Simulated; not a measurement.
# CHGaN (doublet): trial inputs and their diagnosis at a displaced geometry (v1)

2 inputs are run for CHGaN (doublet) as typed; the log has to tell whether the result can be used and what must change.

Program: an electronic-structure code, Gaussian basis. Level of theory: the settings change from run to run. These are calculated values, not measurements.

23 further runs of the same task are left out: 1 for a known fault of the program, 12 that didn't finish, 10 set aside as unsound or not needed.

### Step 1. The system

The geometry is a PBE0/def2-TZVP stationary point (not a proven minimum) with its atoms shifted at random (size 0.040 Å). No spin-orbit coupling is included. The filled d shell of Ga may be among the frozen orbitals whatever the setting's name suggests; the logs give the count.

4 atoms, charge 0, spin multiplicity 2.

Atoms are counted from 1 here; the program's logs count them from 0.

Bond lengths: Ga1–C2 2.076 Å, C2–N3 1.244 Å, N3–H4 0.962 Å. Angles: Ga1–C2–N3 174.0°, C2–N3–H4 128.3°.

Coordinates:

```csv
atom,x (Å),y (Å),z (Å)
Ga1,0.00234,-0.13385,2.34202
C2,0.00149,-0.11347,0.26573
N3,0.04947,-0.22089,-0.97245
H4,-0.05330,0.46821,-1.63529
```

### Step 2. Try 1

Input file in.yaml:

```yaml
crystal:
  periodic: [false, false, false]
  atoms:
    - {symbol: Ga, position_ang: [0.002337, -0.133853, 2.342016]}
    - {symbol: C, position_ang: [0.001488, -0.113467, 0.265731]}
    - {symbol: N, position_ang: [0.049472, -0.220886, -0.972452]}
    - {symbol: H, position_ang: [-0.053297, 0.468206, -1.635294]}
basis:
  gaussian: {orbitals: cc-pVDZ}
magnetization: {spin_polarized: false, initial_magnetization: 1}
correlation: {method: ccsdtqp, electrons: outside_noble_gas}
```

Run with:

```
$ dft run in.yaml --threads 1 --pin off --events-out ev --progress --plain --max-ram 2393MiB
```

Output:

```text
Error: YAML parse error: error: line 11 column 23: unknown variant `ccsdtqp`, expected one of mp2, rpa, ccsd, ccsd_t, bccd, bccd_t, ccsdt, ccsdt_q, ccsdt_q_b, ccsdtq, fci, sc_nevpt2, fic_nevpt4_sd, fic_mrcisd_q, fic_mrcisd_q_relaxed
  --> <input>:11:23
   |
 9 |   gaussian: {orbitals: cc-pVDZ}
10 | magnetization: {spin_polarized: false, initial_magnetization: 1}
11 | correlation: {method: ccsdtqp, electrons: outside_noble_gas}
   |                       ^ unknown variant `ccsdtqp`, expected one of mp2, rpa, ccsd, ccsd_t, bccd, bccd_t, ccsdt, ccsdt_q, ccsdt_q_b, ccsdtq, fci, sc_nevpt2, fic_nevpt4_sd, fic_mrcisd_q, fic_mrcisd_q_relaxed
```

Run time: 0.09 s. Hardware: 1 thread of AMD EPYC, shared host.

Diagnosis: The run was refused. The method's name isn't one that the program knows. Cure: name one from the list in the message.

### Step 3. Try 2

Input file in.yaml:

```yaml
crystal:
  periodic: [false, false, false]
  atoms:
    - {symbol: Ga, position_ang: [0.002337, -0.133853, 2.342016]}
    - {symbol: C, position_ang: [0.001488, -0.113467, 0.265731]}
    - {symbol: N, position_ang: [0.049472, -0.220886, -0.972452]}
    - {symbol: H, position_ang: [-0.053297, 0.468206, -1.635294]}
basis:
  gaussian: {orbitals: 6-31G}
correlation: {method: fic_mrcisd_q, electrons: valence, active_space: {window: {electrons: 3, orbitals: 3}}}
magnetization: {spin_polarized: true, initial_magnetization: 1}
```

Launched as before.

Output:

```text
Error: invalid value for `correlation.active_space`: it starts from restricted Hartree–Fock orbitals; set hamiltonian.xc: hf without magnetization.spin_polarized
```

It took 0.1 s on 1 thread of AMD EPYC, shared host.

Diagnosis: The run was refused. An active space is asked on unrestricted orbitals. Cure: drop spin_polarized: true.

### Step 4. Summary

```csv
try,level,ended,cause,time
1,'ccsdtqp'/cc-pVDZ,refused,the method's name isn't one that the program knows,0.09 s
2,"MRCISD+Q(3,3)/6-31G",refused,an active space is asked on unrestricted orbitals,0.1 s
```

2 refused.
